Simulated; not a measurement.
# Sc2Al: from a guess to a relaxed structure

Where does this trial cell of Sc2Al go when cell and atoms are let free?

Method: DFT PBE, scalar-relativistic, plane waves, PAW.

**1. The system as given**

It takes space group P-6m2 (No. 187, hexagonal). Conventional cell: a = 2.946 Å, b = 2.946 Å, c = 13.981 Å, α = 90.00°, β = 90.00°, γ = 120.00°. Sc (site symmetry 3m) has 3 Al at 2.88 Å and 9 Sc at 2.88 to 2.95 Å as nearest neighbours. Sc (site symmetry -6m2) is surrounded by 6 Al at 2.88 Å and 6 Sc at 2.95 Å. Sc (site symmetry -6m2) has 12 Sc at 2.88 to 2.95 Å as nearest neighbours. Al (site symmetry 3m) has 6 Sc at 2.88 Å and 6 Al at 2.95 Å as nearest neighbours.

As a file:

```
CELL_PARAMETERS angstrom
2.94557 0.00000 0.00000
-1.47279 2.55094 0.00000
0.00000 0.00000 13.98141
ATOMIC_POSITIONS crystal
Sc 0.33333 0.66667 0.83333
Sc 0.33333 0.66667 0.16667
Sc 0.33333 0.66667 0.50000
Sc 0.66667 0.33333 0.00000
Al 0.66667 0.33333 0.33333
Al 0.66667 0.33333 0.66667
```

The start is an ordering of an alloy on its end members' structure types: elements ordered on the sites of the Hf type, Al/Sc on Hf (P-6m2, No. 187).

**2. The guess as it stands, on a coarse mesh**

File input.yaml:

```yaml
crystal:
  lattice:
    - [2.94557404, 0.0, 0.0]
    - [-1.47278702, 2.55094195, 0.0]
    - [0.0, 0.0, 13.98140935]
  atoms:
    - { symbol: Sc, position: [0.33333333, 0.66666667, 0.83333333] }
    - { symbol: Sc, position: [0.33333333, 0.66666667, 0.16666667] }
    - { symbol: Sc, position: [0.33333333, 0.66666667, 0.5] }
    - { symbol: Sc, position: [0.66666667, 0.33333333, 0.0] }
    - { symbol: Al, position: [0.66666667, 0.33333333, 0.33333333] }
    - { symbol: Al, position: [0.66666667, 0.33333333, 0.66666667] }
basis:
  ecutwfc: 420
kpoints:
  mp_grid: { grid: [6, 6, 2] }
hamiltonian:
  xc: pbe
scf:
  occupations: { method: gaussian, width: 0.1 }
  lower_state_search: "off"
output:
  forces: true
  stress: true
  eigenvalues: true
```

Command:

```sh
dft run input.yaml --threads 1 --pin off --max-ram 2560MiB --backend cpu --events-out ev --progress --plain --runs-dir out
```

Standard output, cut to the lines that bear on the results:

```text
Warning: RAYON_NUM_THREADS=1 ignored (pool sized by the plan → 1); use --threads N
[...]
Pseudopotentials: kind: paw
Pseudopotential: Sc, paw, valence charge 11, recommended cutoff 420 eV (normal), Sc.paw
Pseudopotential: Al, paw, valence charge 3, recommended cutoff 420 eV (normal), Al.paw
Functional definition: PBE
[...]
Crystal: 6 atoms, lattice volume = 105.056 Å³
Basis set: ecut = 420 eV, 2027 PW (Γ), exchange–correlation on 40×40×192 points (8 copies of the dense FFT grid, shifted against one another)
Bands: 31, of which v1, the nominal top of the filled ones, is band 25 counted from 1 (24 counted from 0)
Symmetry: 12 space group operations
Space group: P-6m2 (ITA 187), of the structure as read, at distance tolerance 4.7e-5 Å
[...]
SCF converged after 8 iterations
Free energy (F): -9617.368993 eV
[...]
E sigma→0 (E₀):  -9617.343111 eV
Entropy (-TS):   -0.051765 eV (-8.627 meV/atom)
Fermi energy:    11.521841 eV
[...]
--- Forces (eV/Å), atoms counted from 1 ---
  atom   1  Sc    -0.00000000     0.00000000    -0.86210394
  atom   2  Sc    -0.00000000     0.00000000     0.86210394
  atom   3  Sc     0.00000000    -0.00000000     0.00000000
  atom   4  Sc     0.00000000    -0.00000000     0.00000000
  atom   5  Al     0.00000000    -0.00000000     0.05276779
  atom   6  Al     0.00000000    -0.00000000    -0.05276779
[...]
--- Stress (GPa, compression-positive) ---
       19.386576       0.000000      -0.000000
        0.000000      19.386576      -0.000000
       -0.000000      -0.000000      20.667723
  P = ⅓ Tr σ = 19.8136 GPa (198.136 kbar)
--- Band table (eV; the first three rows and the last of 14) ---
[...]
```

Run time: 1.2 s. Hardware: 1 thread of AMD EPYC 9R45 (Zen 5), shared host; peak memory 0.39 GiB.

Read-out: pressure 19.8 GPa, largest force 0.86 eV/Å, gap on this mesh none (metal). A cheap, loose relaxation comes first.

**3. Coarse relaxation**

Changes to input.yaml since step 2:

```diff
@@ -25 +25,6 @@
   eigenvalues: true
+relax:
+  adjacent_minimum: "off"
+  f_tol: 0.04
+  max_steps: 70
+  cell: { stress_tol: 0.4 }
```

Command:

```sh
dft run input.yaml --threads 1 --pin off --max-ram 2560MiB --backend cpu --events-out ev --progress --plain --runs-dir out
```

Standard output:

```text
Warning: RAYON_NUM_THREADS=1 ignored (pool sized by the plan → 1); use --threads N
Engine: dft, x86_64-unknown-linux-gnu
Pseudopotentials: kind: paw
Pseudopotential: Sc, paw, valence charge 11, recommended cutoff 420 eV (normal), Sc.paw
Pseudopotential: Al, paw, valence charge 3, recommended cutoff 420 eV (normal), Al.paw
Functional definition: PBE
  parameter kappa = 0.804
  parameter beta = 0.06672455060314922
  exchange = pbe_x(kappa = kappa, mu = beta*pi^2/3)
  correlation = pbe_c(beta = beta)
Crystal: 6 atoms, lattice volume = 105.056 Å³
Basis set: ecut = 420 eV, 2027 PW (Γ), exchange–correlation on 40×40×192 points (8 copies of the dense FFT grid, shifted against one another)
Bands: 31, of which v1, the nominal top of the filled ones, is band 25 counted from 1 (24 counted from 0)
Symmetry: 12 space group operations
Space group: P-6m2 (ITA 187), of the structure as read, at distance tolerance 4.7e-5 Å
k-points: 14 of 72 (time reversal used)
Non-local potential: Sc, projectors of the file, l = 0: 3, l = 1: 2, l = 2: 3, l = 3: 1
Non-local potential: Al, projectors of the file, l = 0: 2, l = 1: 2, l = 2: 1
PAW form: soft (Blöchl's): semilocal exchange-correlation on the pseudo side does not see the compensation charge
PAW one-centre angular grid: Sc, 590 points (default); XC on 64 Gauss nodes
PAW one-centre angular grid: Al, 110 points (default); XC on 64 Gauss nodes
Initial density: superposition of atomic densities (neutral atoms: chi_scale 0, normalization atom), corrected by the library's trained network
Initial wavefunctions: pseudopotential atomic-orbital guess
Functional: x = pbe(κ = 0.804, μ = 0.2195149727645171), c = pbe(β = 0.06672455060314922)
SCF iter   1: F=—  HF=-9617.512323 eV  |F-HF|=—  |Δ(HF+E_count)|=         —  Δρ=1.93e-2  dr2=9.40e0  ethr=1.77e-3  ⟨swp⟩=5.6  Hψ=1814  notcnv=0
preconditioner: auto → Kerker (q_TF=auto, 2.411 Å⁻¹)  [metal: Δε(μ)=0.011 eV  Ē_g=3.332 eV  σ=0.100 eV  W_gap=0.06  n_scr=10 (ndim 8)  ℏωp=15.4 eV  f_vac=0.000  D(μ)=9.87/eV (n_scr^D=108)]
SCF iter   2: F=—  HF=-9617.383149 eV  |F-HF|=—  |Δ(HF+E_count)|=   1.29e-1  Δρ=6.39e-3  dr2=9.31e-1  ethr=1.77e-3  ⟨swp⟩=1.0  Hψ=546  notcnv=0
SCF iter   3: F=—  HF=-9617.369812 eV  |F-HF|=—  |Δ(HF+E_count)|=   1.33e-2  Δρ=2.10e-3  dr2=1.08e-2  ethr=1.77e-3  ⟨swp⟩=1.0  Hψ=426  notcnv=0
SCF iter   4: F=—  HF=-9617.369310 eV  |F-HF|=—  |Δ(HF+E_count)|=   5.02e-4  Δρ=9.05e-4  dr2=9.63e-3  ethr=2.16e-5  ⟨swp⟩=1.6  Hψ=447  notcnv=0  defer=2
SCF iter   5: F=—  HF=-9617.369132 eV  |F-HF|=—  |Δ(HF+E_count)|=   1.78e-4  Δρ=3.48e-4  dr2=1.99e-3  ethr=1.93e-5  ⟨swp⟩=1.0  Hψ=426  notcnv=0  defer=2
SCF iter   6: F=—  HF=-9617.369100 eV  |F-HF|=—  |Δ(HF+E_count)|=   3.18e-5  Δρ=8.25e-5  dr2=4.79e-5  ethr=3.99e-6  ⟨swp⟩=1.0  Hψ=426  notcnv=0  defer=2
SCF iter   7: F=—  HF=-9617.368993 eV  |F-HF|=—  |Δ(HF+E_count)|=   1.06e-4  Δρ=1.96e-5  dr2=5.04e-6  ethr=9.57e-8  ⟨swp⟩=1.1  Hψ=436  notcnv=0  defer=6
SCF iter   8: F=-9617.368993 eV  HF=-9617.368993 eV  |F-HF|=8.49e-9  |Δ(HF+E_count)|=   9.47e-8  Δρ=1.82e-6  dr2=1.03e-8  ethr=2.00e-10  ⟨swp⟩=5.4  Hψ=1542  notcnv=0
SCF 1 converged in 8 iterations: F = -9617.368993 eV  dr2 = 1.03e-8
relax step   1: F+E_penalty+E_count = -9617.36899328 eV  Δ(F+E_penalty+E_count) = +0.000e0 eV  max|allowed force component| = 8.621e-1 eV/Å  Δτ_max = 0.0000 Å  P = +19.814 GPa  Ω = 105.056 Å³  (8 SCF iters, dr2 threshold 1.00e-7 eV, accepted)
Crystal: 6 atoms, lattice volume = 121.316 Å³
Basis set: ecut = 420 eV, 2341 PW (Γ), exchange–correlation on 40×40×192 points (8 copies of the dense FFT grid, shifted against one another)
Initial density: handed on by an earlier stage of this run
Initial wavefunctions: those handed on with the density
SCF iter   1: F=—  HF=-9619.201199 eV  |F-HF|=—  |Δ(HF+E_count)|=         —  Δρ=2.58e-2  dr2=2.33e1  ethr=3.10e-3  ⟨swp⟩=7.8  Hψ=1867  notcnv=0
preconditioner: auto → Kerker (q_TF=auto, 2.354 Å⁻¹)  [metal: Δε(μ)=0.020 eV  Ē_g=3.347 eV  σ=0.100 eV  W_gap=0.11  n_scr=16 (ndim 8)  ℏωp=14.3 eV  f_vac=0.000  D(μ)=7.75/eV (n_scr^D=80)]
SCF iter   2: F=—  HF=-9618.797320 eV  |F-HF|=—  |Δ(HF+E_count)|=   4.04e-1  Δρ=1.01e-2  dr2=3.95e0  ethr=3.10e-3  ⟨swp⟩=2.4  Hψ=581  notcnv=0  defer=8
SCF iter   3: F=—  HF=-9618.708112 eV  |F-HF|=—  |Δ(HF+E_count)|=   8.92e-2  Δρ=6.52e-3  dr2=6.26e-1  ethr=3.10e-3  ⟨swp⟩=1.6  Hψ=444  notcnv=0  defer=8
SCF iter   4: F=—  HF=-9618.707264 eV  |F-HF|=—  |Δ(HF+E_count)|=   8.48e-4  Δρ=5.33e-3  dr2=7.20e-1  ethr=1.25e-3  ⟨swp⟩=1.4  Hψ=546  notcnv=0  defer=9
SCF iter   5: F=—  HF=-9618.699655 eV  |F-HF|=—  |Δ(HF+E_count)|=   7.61e-3  Δρ=3.24e-3  dr2=2.96e-1  ethr=1.25e-3  ⟨swp⟩=1.0  Hψ=425  notcnv=0  defer=9
SCF iter   6: F=—  HF=-9618.695538 eV  |F-HF|=—  |Δ(HF+E_count)|=   4.12e-3  Δρ=1.13e-3  dr2=3.17e-2  ethr=5.91e-4  ⟨swp⟩=1.0  Hψ=425  notcnv=0  defer=9
SCF iter   7: F=—  HF=-9618.695049 eV  |F-HF|=—  |Δ(HF+E_count)|=   4.88e-4  Δρ=2.07e-4  dr2=1.13e-3  ethr=6.34e-5  ⟨swp⟩=1.0  Hψ=433  notcnv=0  defer=9
SCF iter   8: F=—  HF=-9618.695040 eV  |F-HF|=—  |Δ(HF+E_count)|=   9.29e-6  Δρ=1.92e-5  dr2=1.98e-6  ethr=2.26e-6  ⟨swp⟩=1.0  Hψ=425  notcnv=0  defer=9
SCF iter   9: F=—  HF=-9618.694981 eV  |F-HF|=—  |Δ(HF+E_count)|=   5.85e-5  Δρ=8.61e-6  dr2=1.14e-6  ethr=1.20e-9  ⟨swp⟩=8.7  Hψ=1852  notcnv=0
SCF iter  10: F=-9618.694981 eV  HF=-9618.694981 eV  |F-HF|=6.05e-9  |Δ(HF+E_count)|=   1.68e-8  Δρ=1.31e-6  dr2=7.54e-9  ethr=1.20e-9  ⟨swp⟩=2.0  Hψ=1246  notcnv=0
SCF 2 converged in 10 iterations: F = -9618.694981 eV  dr2 = 7.54e-9
relax step   2: F+E_penalty+E_count = -9618.69498137 eV  Δ(F+E_penalty+E_count) = -1.326e0 eV  max|allowed force component| = 3.086e-1 eV/Å  Δτ_max = 0.0795 Å  P = +5.779 GPa  Ω = 121.316 Å³  energy of the carried Pulay correction = -4.487e-3 eV  (10 SCF iters, dr2 threshold 6.00e-7 eV, accepted)
Crystal: 6 atoms, lattice volume = 130.487 Å³
Basis set: ecut = 420 eV, 2593 PW (Γ), exchange–correlation on 40×40×192 points (8 copies of the dense FFT grid, shifted against one another)
SCF iter   1: F=—  HF=-9619.155238 eV  |F-HF|=—  |Δ(HF+E_count)|=         —  Δρ=1.80e-2  dr2=1.19e1  ethr=3.10e-3  ⟨swp⟩=9.3  Hψ=1950  notcnv=0
preconditioner: auto → Resta (q_TF=auto, 2.325 Å⁻¹)  ε∞=20.6  [insulator: Δε(μ)=0.117 eV  Ē_g=3.116 eV  σ=0.100 eV  W_gap=0.58  n_scr=28 (ndim 8)  ℏωp=13.8 eV  f_vac=0.000  D(μ)=7.03/eV (n_scr^D=80)  ε∞_Penn≈20.6]
SCF iter   2: F=—  HF=-9619.010405 eV  |F-HF|=—  |Δ(HF+E_count)|=   1.45e-1  Δρ=9.22e-3  dr2=2.00e0  ethr=3.10e-3  ⟨swp⟩=2.1  Hψ=607  notcnv=0  defer=3
preconditioner: auto → Kerker (q_TF=auto, 2.325 Å⁻¹)  [metal: Δε(μ)=0.073 eV  Ē_g=3.003 eV  σ=0.100 eV  W_gap=0.39  n_scr=28 (ndim 8)  ℏωp=13.8 eV  f_vac=0.000  D(μ)=8.85/eV (n_scr^D=94)]
SCF iter   3: F=—  HF=-9618.973290 eV  |F-HF|=—  |Δ(HF+E_count)|=   3.71e-2  Δρ=3.09e-3  dr2=3.82e-2  ethr=3.10e-3  ⟨swp⟩=1.0  Hψ=428  notcnv=0  defer=3
SCF iter   4: F=—  HF=-9618.966155 eV  |F-HF|=—  |Δ(HF+E_count)|=   7.14e-3  Δρ=1.22e-3  dr2=1.52e-2  ethr=7.64e-5  ⟨swp⟩=2.0  Hψ=550  notcnv=0  defer=6
SCF iter   5: F=—  HF=-9618.965735 eV  |F-HF|=—  |Δ(HF+E_count)|=   4.20e-4  Δρ=3.62e-4  dr2=2.46e-4  ethr=3.05e-5  ⟨swp⟩=1.0  Hψ=444  notcnv=0  defer=6
SCF iter   6: F=—  HF=-9618.966033 eV  |F-HF|=—  |Δ(HF+E_count)|=   2.98e-4  Δρ=8.32e-5  dr2=1.83e-5  ethr=4.92e-7  ⟨swp⟩=1.9  Hψ=516  notcnv=0  defer=4
SCF iter   7: F=—  HF=-9618.966030 eV  |F-HF|=—  |Δ(HF+E_count)|=   2.48e-6  Δρ=2.43e-5  dr2=1.77e-6  ethr=3.66e-8  ⟨swp⟩=2.1  Hψ=621  notcnv=0  defer=4
SCF iter   8: F=-9618.966030 eV  HF=-9618.966030 eV  |F-HF|=1.87e-7  |Δ(HF+E_count)|=   1.93e-7  Δρ=4.97e-6  dr2=2.15e-7  ethr=1.20e-9  ⟨swp⟩=7.1  Hψ=1692  notcnv=0
the search or the solves at the SCF's close seem to have found levels that the self-consistency loop had missed (the run counts 1). By its estimate they hold under 1e-12 electrons; where the run keeps them, the occupations were computed again with them
SCF 3 converged in 8 iterations: F = -9618.966030 eV  dr2 = 2.15e-7
relax step   3: F+E_penalty+E_count = -9618.96603005 eV  Δ(F+E_penalty+E_count) = -2.710e-1 eV  max|allowed force component| = 3.524e-2 eV/Å  Δτ_max = 0.0815 Å  P = +1.068 GPa  Ω = 130.487 Å³  energy of the carried Pulay correction = -6.746e-3 eV  (8 SCF iters, dr2 threshold 6.00e-7 eV, accepted)
Crystal: 6 atoms, lattice volume = 132.782 Å³
Basis set: ecut = 420 eV, 2617 PW (Γ), exchange–correlation on 40×40×192 points (8 copies of the dense FFT grid, shifted against one another)
iter 1 solved again at ethr=3.77e-4 eV; its pass at ethr=3.10e-3 eV (dr2=1.88e-1 eV) is discarded
SCF iter   1: F=—  HF=-9618.978885 eV  |F-HF|=—  |Δ(HF+E_count)|=         —  Δρ=2.26e-3  dr2=1.87e-1  ethr=3.77e-4  ⟨swp⟩=1.0  Hψ=2153  notcnv=0
preconditioner: auto → Kerker (q_TF=auto, 2.318 Å⁻¹)  [metal: Δε(μ)=0.018 eV  Ē_g=2.979 eV  σ=0.100 eV  W_gap=0.10  n_scr=28 (ndim 8)  ℏωp=13.7 eV  f_vac=0.000  D(μ)=10.73/eV (n_scr^D=106)]
SCF iter   2: F=—  HF=-9618.976478 eV  |F-HF|=—  |Δ(HF+E_count)|=   2.41e-3  Δρ=6.88e-4  dr2=5.89e-3  ethr=3.75e-4  ⟨swp⟩=1.0  Hψ=434  notcnv=0
SCF iter   3: F=—  HF=-9618.976122 eV  |F-HF|=—  |Δ(HF+E_count)|=   3.56e-4  Δρ=3.36e-4  dr2=1.20e-3  ethr=1.18e-5  ⟨swp⟩=1.0  Hψ=434  notcnv=0
SCF iter   4: F=—  HF=-9618.976012 eV  |F-HF|=—  |Δ(HF+E_count)|=   1.10e-4  Δρ=8.32e-5  dr2=1.54e-5  ethr=2.40e-6  ⟨swp⟩=1.6  Hψ=477  notcnv=0
SCF iter   5: F=—  HF=-9618.976312 eV  |F-HF|=—  |Δ(HF+E_count)|=   2.99e-4  Δρ=2.31e-5  dr2=1.39e-6  ethr=3.07e-8  ⟨swp⟩=2.0  Hψ=562  notcnv=0
SCF iter   6: F=-9618.976311 eV  HF=-9618.976312 eV  |F-HF|=6.73e-8  |Δ(HF+E_count)|=   1.86e-7  Δρ=5.53e-6  dr2=9.58e-8  ethr=1.20e-9  ⟨swp⟩=7.0  Hψ=1726  notcnv=0
SCF 4 converged in 6 iterations: F = -9618.976311 eV  dr2 = 9.58e-8
relax step   4: F+E_penalty+E_count = -9618.97631144 eV  Δ(F+E_penalty+E_count) = -1.028e-2 eV  max|allowed force component| = 2.379e-3 eV/Å  Δτ_max = 0.0098 Å  P = +0.082 GPa  Ω = 132.782 Å³  energy of the carried Pulay correction = -7.285e-3 eV  (6 SCF iters, dr2 threshold 6.00e-7 eV, accepted)
Basis set: ecut = 420 eV, 2617 PW (Γ), exchange–correlation on 48×48×200 points (8 copies of the dense FFT grid, shifted against one another)
Initial wavefunctions: pseudopotential atomic-orbital guess (no wavefunctions were taken with the density)
iter 1 solved again at ethr=8.51e-7 eV; its pass at ethr=3.10e-3 eV (dr2=4.25e-4 eV) is discarded
SCF iter   1: F=—  HF=-9618.987895 eV  |F-HF|=—  |Δ(HF+E_count)|=         —  Δρ=2.44e-4  dr2=3.50e-5  ethr=8.51e-7  ⟨swp⟩=2.8  Hψ=2781  notcnv=0
preconditioner: auto → Kerker (q_TF=auto, 2.318 Å⁻¹)  [metal: Δε(μ)=0.010 eV  Ē_g=2.970 eV  σ=0.100 eV  W_gap=0.06  n_scr=28 (ndim 8)  ℏωp=13.7 eV  f_vac=0.000  D(μ)=10.73/eV (n_scr^D=106)]
SCF iter   2: F=—  HF=-9618.987846 eV  |F-HF|=—  |Δ(HF+E_count)|=   4.91e-5  Δρ=1.29e-4  dr2=4.13e-6  ethr=7.01e-8  ⟨swp⟩=1.3  Hψ=448  notcnv=0
SCF iter   3: F=—  HF=-9618.987869 eV  |F-HF|=—  |Δ(HF+E_count)|=   2.27e-5  Δρ=2.12e-5  dr2=5.73e-7  ethr=8.27e-9  ⟨swp⟩=2.0  Hψ=557  notcnv=0
SCF iter   4: F=—  HF=-9618.987869 eV  |F-HF|=—  |Δ(HF+E_count)|=   3.12e-7  Δρ=2.89e-6  dr2=3.91e-8  ethr=1.15e-9  ⟨swp⟩=1.2  Hψ=448  notcnv=0
iter 5 did not close the SCF: its close was put off for the readings that it lacked (scf_convergence_deferred on its scf_iter line)
SCF iter   5: F=-9618.987869 eV  HF=-9618.987869 eV  |F-HF|=3.67e-10  |Δ(HF+E_count)|=  1.87e-10  Δρ=8.53e-7  dr2=1.08e-9  ethr=7.82e-11  ⟨swp⟩=1.1  Hψ=436  notcnv=0
SCF iter   6: F=-9618.987869 eV  HF=-9618.987869 eV  |F-HF|=3.27e-11  |Δ(HF+E_count)|=  1.36e-10  Δρ=1.75e-7  dr2=6.41e-11  ethr=2.16e-12  ⟨swp⟩=2.1  Hψ=1270  notcnv=0
SCF 5 converged in 6 iterations: F = -9618.987869 eV  dr2 = 6.41e-11
relax step   5: F+E_penalty+E_count = -9618.98786922 eV  Δ(F+E_penalty+E_count) = -1.156e-2 eV  max|allowed force component| = 2.526e-3 eV/Å  Δτ_max = 0.0000 Å  P = +0.160 GPa  Ω = 132.782 Å³  stress off target by 1.66e-1 GPa  SCF on the basis re-selected at this cell (its energy is not comparable with the rows above)  (6 SCF iters)
basis re-selected at this cell: Δ(F+E_penalty+E_count) = -1.156e-2 eV, ΔP = +0.077 GPa vs the last step (what re-selecting the basis moved, of the pressure what is left beyond the Pulay correction that the steps carried, after the strain that the cell walked since its last selection, with what the two solves' SCF thresholds leave and, on support functions, any second-order correction that the steps lacked; it is no measure of the basis error at this ecutwfc). The dense FFT grid was sized anew with the basis: this SCF ran on 24×24×100 points, the steps before it on 20×20×96, so part of this shift can come from that change (see relax.cell in the input reference). This SCF's stress stands 1.66e-1 GPa from its target on what of the cell is left free (relax.cell.stress_tol is 4.00e-1 GPa) and its largest allowed force component is 2.53e-3 eV/Å (relax.f_tol is 4.00e-2 eV/Å): within both
SCF converged after 6 iterations
Free energy (F): -9618.987869 eV
Harris-Foulkes:  -9618.987869 eV  (|F-HF|=3.27e-11)
Internal energy: -9618.934174 eV  (E = F + TS)
E sigma→0 (E₀):  -9618.961022 eV
Entropy (-TS):   -0.053695 eV (-8.949 meV/atom)
Fermi energy:    8.617083 eV
--- Per-component energies (eV) ---
  E_band       = -670.999635
  E_kinetic    = 1085.740710
  E_local      = -4302.076539  (includes V_loc(G=0)·N_el)
  E_nonlocal   = 353.254851
  E_hartree    = 1617.914296
  E_xc         = -495.207344
  E_vxc        = -572.403993  (∫ρ·V_xc dr)
  E_paw        = -4756.534421  (= ΣΔE_a)
  E_vpaw       = -471.343315  (= ΣTr[D̂ρ^β])
  E_aug_tail   = 0.000034  (compensation charges beyond the density's cutoff)
  E_ewald      = -3122.025763
  E_smearing   = -0.053695  (= −TS)
  E_closure    = -0.000000  (closes the sum)
  Σ components = -9618.987869   (vs F -9618.987869, Δ=0.00e0)
--- Forces (eV/Å), atoms counted from 1 ---
  atom   1  Sc     0.00000000     0.00000000    -0.00083142
  atom   2  Sc    -0.00000000     0.00000000     0.00083142
  atom   3  Sc     0.00000000    -0.00000000     0.00000000
  atom   4  Sc     0.00000000    -0.00000000     0.00000000
  atom   5  Al    -0.00000000     0.00000000    -0.00252643
  atom   6  Al     0.00000000     0.00000000     0.00252643
  max |Σ_I F_I| component: 1.18e-16 eV/Å
--- Stress (GPa, compression-positive) ---
        0.166402       0.000000      -0.000000
        0.000000       0.166402       0.000000
       -0.000000       0.000000       0.146167
  P = ⅓ Tr σ = 0.1597 GPa (1.597 kbar)
--- Band table (eV; the first three rows and the last of 14) ---
  k-point 0: bands = ["-40.7733", "-40.7275", "-40.7231", "-40.5889", "-19.4690", "-19.4029", "-19.3598", "-19.2393", "-19.2393", "-19.1818", "-19.1818", "-19.1786", "-19.1786", "-19.1312", "-19.0458", "-19.0458", "1.0304", "1.5182", "3.7839", "5.1797", "5.2038", "7.0457", "8.1630", "9.0644", "9.3694", "10.0325", "10.2781", "10.2781", "10.3069", "10.3069", "10.3110"]
  k-point 1: bands = ["-40.7733", "-40.7275", "-40.7231", "-40.5889", "-19.4689", "-19.4031", "-19.3597", "-19.2393", "-19.2393", "-19.1818", "-19.1818", "-19.1786", "-19.1786", "-19.1312", "-19.0458", "-19.0458", "1.0403", "1.4971", "4.0749", "4.3416", "6.2286", "6.4551", "8.3318", "8.9470", "9.4576", "10.0151", "10.2854", "10.2854", "10.2879", "10.2879", "10.3233"]
  k-point 2: bands = ["-40.7620", "-40.7153", "-40.7118", "-40.5786", "-19.4420", "-19.3890", "-19.3560", "-19.3252", "-19.2710", "-19.2663", "-19.2591", "-19.2030", "-19.1982", "-19.1254", "-19.1223", "-19.0639", "1.5637", "2.0038", "4.3958", "5.6920", "5.7129", "7.5649", "8.0757", "9.1178", "9.2355", "9.6466", "9.7427", "9.8815", "10.1457", "10.3212", "10.6577"]
  k-point 13: bands = ["-40.7223", "-40.6723", "-40.6723", "-40.5425", "-19.4756", "-19.4725", "-19.4445", "-19.4257", "-19.4132", "-19.4100", "-19.3832", "-19.3404", "-19.2998", "-19.2654", "-19.2002", "-19.1533", "6.1431", "6.1691", "7.0420", "7.0740", "7.1053", "7.5672", "8.0485", "8.1170", "8.1570", "8.1952", "8.5037", "8.6734", "9.0072", "9.0413", "9.2218"]
--- Relaxed structure (4 steps of the walk, 4 accepted, 1 SCFs on fresh bases) ---
  F+E_penalty+E_count = -9618.98786922 eV   max|allowed force component| = 2.526e-3 eV/Å   (the final SCF, on the basis selected at the relaxed cell)
  cell:  # Å, volume = 132.7816 Å³
    - [3.2304318704939865, 1.5812786023604432e-17, -8.041738334194575e-18]
    - [-1.6152159352469933, 2.797636065042674, 4.020869167097288e-18]
    - [-3.817077213172235e-17, -7.608919976032359e-34, 14.692178747789598]
  atoms:
    - { symbol: Sc, position: [0.33333333333333326, 0.6666666666666665, 0.8211188670471329] }
    - { symbol: Sc, position: [0.33333333333333326, 0.6666666666666665, 0.17888113295286695] }
    - { symbol: Sc, position: [0.33333333333333326, 0.6666666666666665, 0.5] }
    - { symbol: Sc, position: [0.6666666666666667, 0.33333333333333337, 1.9644983097715711e-19] }
    - { symbol: Al, position: [0.6666666666666667, 0.33333333333333337, 0.34018982034099404] }
    - { symbol: Al, position: [0.6666666666666667, 0.33333333333333337, 0.6598101796590059] }
```

Wall time 6.6 s (1 thread of AMD EPYC 9R45 (Zen 5), shared host); peak memory 0.43 GiB.

Step by step:

| step | E - E(step 1) (eV/cell) | largest force component (eV/Å) | pressure (GPa) | volume (Å³) |
| --- | --- | --- | --- | --- |
| 1 | 0.0000 | 0.8621 | 19.81 | 105.06 |
| 2 | -1.3260 | 0.3086 | 5.78 | 121.32 |
| 3 | -1.5970 | 0.0352 | 1.07 | 130.49 |
| 4 | -1.6073 | 0.0024 | 0.08 | 132.78 |
| 5 | -1.6189 | 0.0025 | 0.16 | 132.78 |

Step 1 is the start. Step 5 repeats the geometry before it on a plane-wave basis chosen anew for that cell, so its energy need not be comparable with the rows above.

|  | before | after | change |
| --- | --- | --- | --- |
| a (Å) | 2.946 | 3.230 | +9.7 % |
| b (Å) | 2.946 | 3.230 | +9.7 % |
| c (Å) | 13.981 | 14.692 | +5.1 % |
| volume (Å³/atom) | 17.51 | 22.13 | +26.4 % |
| shortest distance (Å) | 2.885 | 2.999 | +3.9 % |
| space group (0.01 Å) | P-6m2 | P-6m2 | same |

Forces and stress were held to the start's 12 operations: a distortion of lower symmetry was not tested.

(Part 1 of 2 ends here.)
